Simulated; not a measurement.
# 6 CH3OH in a periodic box: molecular dynamics, part 3 of 3

Purpose: to see how the packed molecules move, order and perhaps react. The start is relaxed first. Runs: 220 steps of 0.5 fs under a Langevin thermostat at 1500 K; 310 steps of 0.75 fs at constant energy, with velocities drawn for 1500 K. The molecules were packed at random to 0.794 g/cm³.

DFT PBE, plane waves, PAW, scalar-relativistic, no spin polarisation.

### 11 Frames from the trajectory

Extended XYZ, with forces in eV/Å:

```xyz
36
Lattice="7.380 0.000 0.000 0.000 7.380 0.000 0.000 0.000 7.380" Properties=species:S:1:pos:R:3:forces:R:3 pbc="T T T" time_fs=77.2 T=1551 dE=-0.2144
C     4.151    6.357   -0.035    3.493    1.285   -3.280
O     5.302    5.562   -0.610   -4.199    0.411   -2.251
H     3.634    5.976    0.789   -1.379   -1.544    0.745
H     5.918    5.544    0.037    3.416   -0.348    3.512
H     4.583    7.285    0.327    0.356    0.392    0.339
H     3.773    6.698   -1.020   -1.378   -0.452    0.869
C     3.335    3.998    4.658    2.465   -0.087   -1.794
O     3.647    3.575    3.226    0.796   -1.559    1.185
H     2.287    4.136    4.794   -1.104   -0.087   -0.224
H     4.309    2.771    3.232   -1.809    2.156    0.473
H     3.722    3.222    5.357   -0.064    0.855   -0.119
H     3.822    5.015    4.691   -0.313   -1.037    0.709
C     2.621    1.416    1.298   -1.194    2.704   -1.666
O     2.646    2.351    0.085    2.429   -0.462    1.795
H     2.660    0.496    0.761    0.001   -1.287    0.620
H     1.779    2.513   -0.213   -1.955    0.371   -0.269
H     3.531    1.713    1.866   -0.960   -0.613   -0.282
H     1.601    1.611    1.792    1.881   -0.554   -0.141
C     7.874    1.504    5.521   -1.974   -0.018   -1.889
O     7.039    2.773    5.644    0.205   -2.862    0.889
H     8.558    1.125    6.301   -1.057    0.345    0.754
H     7.396    3.647    5.456    1.150   -0.182   -0.122
H     7.160    0.704    5.054    0.774    1.192    1.614
H     8.592    1.502    4.731    0.733    0.940   -1.148
C    -0.340    5.478    3.514    0.406   -0.158   -3.256
O     0.760    6.549    3.169   -2.015   -0.379    0.662
H    -1.472    5.835    3.665    2.365   -0.380   -0.938
H     0.403    7.461    2.823    0.266   -2.550    0.906
H    -0.100    4.643    2.563   -1.325    2.286    2.634
H    -0.164    4.900    4.442    0.674    0.854   -0.204
C     6.645    2.012    2.336   -0.635    2.470    1.326
O     5.814    1.842    1.246    0.784   -1.321   -1.785
H     6.918    1.052    2.904   -1.158    1.311    0.030
H     6.407    1.468    0.535   -1.172    0.491    0.323
H     7.629    2.430    2.035   -0.346    0.222    0.181
H     6.043    2.918    2.901    1.841   -2.408   -0.197
36
Lattice="7.380 0.000 0.000 0.000 7.380 0.000 0.000 0.000 7.380" Properties=species:S:1:pos:R:3:forces:R:3 pbc="T T T" time_fs=155.2 T=1577 dE=-0.3621
C     4.625    6.278   -0.873   -0.975    1.168    2.062
O     4.794    5.142   -0.031   -0.162   -0.746    0.572
H     3.549    6.570   -0.897    0.187    0.675    0.964
H     4.569    5.393    0.922    0.115   -0.406   -1.713
H     5.339    7.013   -0.460   -0.622    0.623   -0.738
H     4.634    6.185   -1.937    1.444   -0.872   -0.588
C     3.923    4.415    4.213    2.614   -3.486   -4.090
O     3.908    3.832    2.662    0.774    4.439    2.958
H     4.708    5.130    4.279    0.400    0.665   -0.737
H     3.737    2.912    2.669   -0.263   -1.872    0.127
H     2.987    4.783    4.349   -2.822    0.858    0.925
H     4.306    3.554    4.739   -0.640   -0.294    0.847
C     2.074    1.323    1.464    3.297   -1.046   -2.463
O     2.776    2.528    0.971   -2.801    0.327    0.655
H     1.048    1.217    1.518   -2.251    0.868   -0.689
H     2.300    3.407    1.228    0.831   -2.178   -0.420
H     2.406    0.495    0.708   -0.308    1.144    1.304
H     2.320    0.969    2.449    1.152    0.153    0.931
C     8.244    1.936    5.478    2.951   -3.689    0.196
O     8.216    3.215    5.826   -1.851    3.724    1.702
H     8.767    1.995    4.518    0.789   -1.386   -0.370
H     7.749    3.709    5.120    0.477    0.133    0.098
H     8.848    1.369    6.354   -1.070    0.897   -2.224
H     7.374    1.328    5.237   -1.140    0.194    0.479
C    -0.589    5.730    2.710   -2.559    0.070    4.482
O     0.141    5.314    4.065    0.179    0.324   -3.598
H    -1.235    6.567    3.088    0.074   -0.502   -0.125
H    -0.576    5.214    4.681   -1.021    0.258    0.645
H    -0.044    6.267    2.020    2.419    0.307   -1.458
H    -1.321    5.014    2.297    0.900   -0.440    0.222
C     6.391    2.012    2.079   -2.184   -4.645    1.480
O     5.247    1.771    1.288   -1.196   -0.599    0.035
H     6.666    0.882    2.153    0.463    1.835    0.756
H     5.139    2.433    0.613   -0.299    0.891   -0.303
H     7.062    2.377    1.384    2.140    2.071   -0.307
H     6.101    2.317    3.156    0.960    0.535   -1.616
36
Lattice="7.380 0.000 0.000 0.000 7.380 0.000 0.000 0.000 7.380" Properties=species:S:1:pos:R:3:forces:R:3 pbc="T T T" time_fs=232.5 T=1358 dE=0.6627
C     5.324    6.080   -0.064    0.440    3.025    3.404
O     4.438    5.108   -0.474   -0.434   -2.706    3.501
H     6.330    6.051   -0.349    1.717   -0.252   -2.121
H     4.440    4.547    0.457   -0.702    1.107   -3.284
H     4.978    7.143    0.043   -0.299   -0.544   -1.271
H     5.643    6.047    1.023   -0.788   -0.754    0.021
C     3.666    4.566    4.322    5.044   -1.997   -2.632
O     4.051    4.319    2.632   -1.651    4.331    1.128
H     3.802    3.524    4.579   -1.098   -0.217    0.340
H     4.091    5.346    2.342   -0.276   -3.071    0.616
H     4.685    4.907    4.551   -0.336    0.512    0.303
H     2.950    5.198    4.745   -1.715    0.759   -0.262
C     2.230    1.237    1.921    2.544    0.894   -1.266
O     1.854    2.166    0.981   -1.942   -0.921   -1.062
H     1.342    0.893    2.173   -4.219   -1.677    2.466
H     2.306    2.927    0.704    2.051    1.381    0.000
H     2.736    0.345    1.652    0.966   -1.116   -1.829
H     2.870    1.518    2.695    0.674    1.436    1.869
C     8.497    2.203    5.402   -0.549   -2.666    0.036
O     8.928    3.417    5.723    1.621    5.454   -0.210
H     7.451    2.116    5.103   -0.525    0.170   -0.164
H     8.439    3.907    6.392   -0.562   -0.341    0.107
H     9.109    1.897    4.504   -0.281   -0.436    1.072
H     8.648    1.779    6.401   -0.140   -2.404   -0.675
C     0.507    5.646    3.527   -2.033    0.844    0.916
O    -0.725    4.787    3.386   -0.359    2.749   -0.429
H     0.736    6.353    2.710   -0.267   -0.768   -0.761
H    -1.569    5.426    3.342    2.615   -1.871    0.032
H     0.194    6.482    4.308    1.350   -1.918   -0.334
H     1.361    4.919    3.655   -0.983    0.954    0.443
C     6.078    2.079    1.679   -1.051   -2.530   -0.306
O     4.838    1.722    0.760    2.321    1.455    1.447
H     7.013    1.451    1.484   -1.103    1.327   -0.883
H     4.437    2.589    0.998   -0.660   -0.648   -0.571
H     6.099    3.167    1.717    0.826   -0.098    0.069
H     5.793    1.656    2.655   -0.194    0.535    0.289
```

On run 2: The temperature starts at 1500 K and averages 1520 K in the second half, where it ranges from 1216 to 1781 K. The total energy strays from its start by at most 1.08 meV/atom, 0.6 % of the mean kinetic energy, which is good for a step of 0.75 fs. Over the second half H atoms stand 2.2 Å (root mean square) from where they began, and the farthest move is 4.5 Å.

### 12 Results

The summary covers parts 1 to 3.

| quantity | value |
| --- | --- |
| relaxation of the start | 9 moves, 1.503 eV lower |
| run 1: length | 220 steps of 0.5 fs |
| run 1: temperature, first and last step | 1458 and 1391 K |
| run 1: temperature, second half | mean 1462 K, from 1104 to 1909 K |
| run 1: potential energy, second half | +143 meV/atom from this run's first step |
| run 1: mean square displacement, second half | H 1.8, O 0.541, C 0.473 Å² |
| run 2: length | 310 steps of 0.75 fs |
| run 2: temperature, first and last step | 1500 and 1358 K |
| run 2: temperature, second half | mean 1520 K, from 1216 to 1781 K |
| run 2: potential energy, second half | -2 meV/atom from this run's first step |
| run 2: largest change of the total energy | 1.08 meV/atom |
| run 2: mean square displacement, second half | H 4.9, O 3.8, C 1.8 Å² |

Mean temperatures of the second halves: 1462 K, 1520 K. In the last run: over the second half H atoms stand 2.2 Å (root mean square) from where they began, and the farthest move is 4.5 Å. Averages from a run of 232 fs with 36 atoms are rough. The nuclei move classically, without zero-point motion, which matters most for hydrogen. Accuracy level and mesh were kept low to afford the steps.

Wall time of the runs with 36 atoms in the input: PBE relaxation, 30 s; PBE dynamics run (2 runs), 7.6 to 11 min each. They ran on one thread of Intel Xeon Platinum 8259CL (Skylake/Cascade Lake). Launch command: `dft run input.yaml --threads 1 --pin off --max-ram 3072MiB --backend cpu --events-out ev --progress --plain --runs-dir out`. Each time covers all that its run computed. The hosts were shared, and the program was a development build.
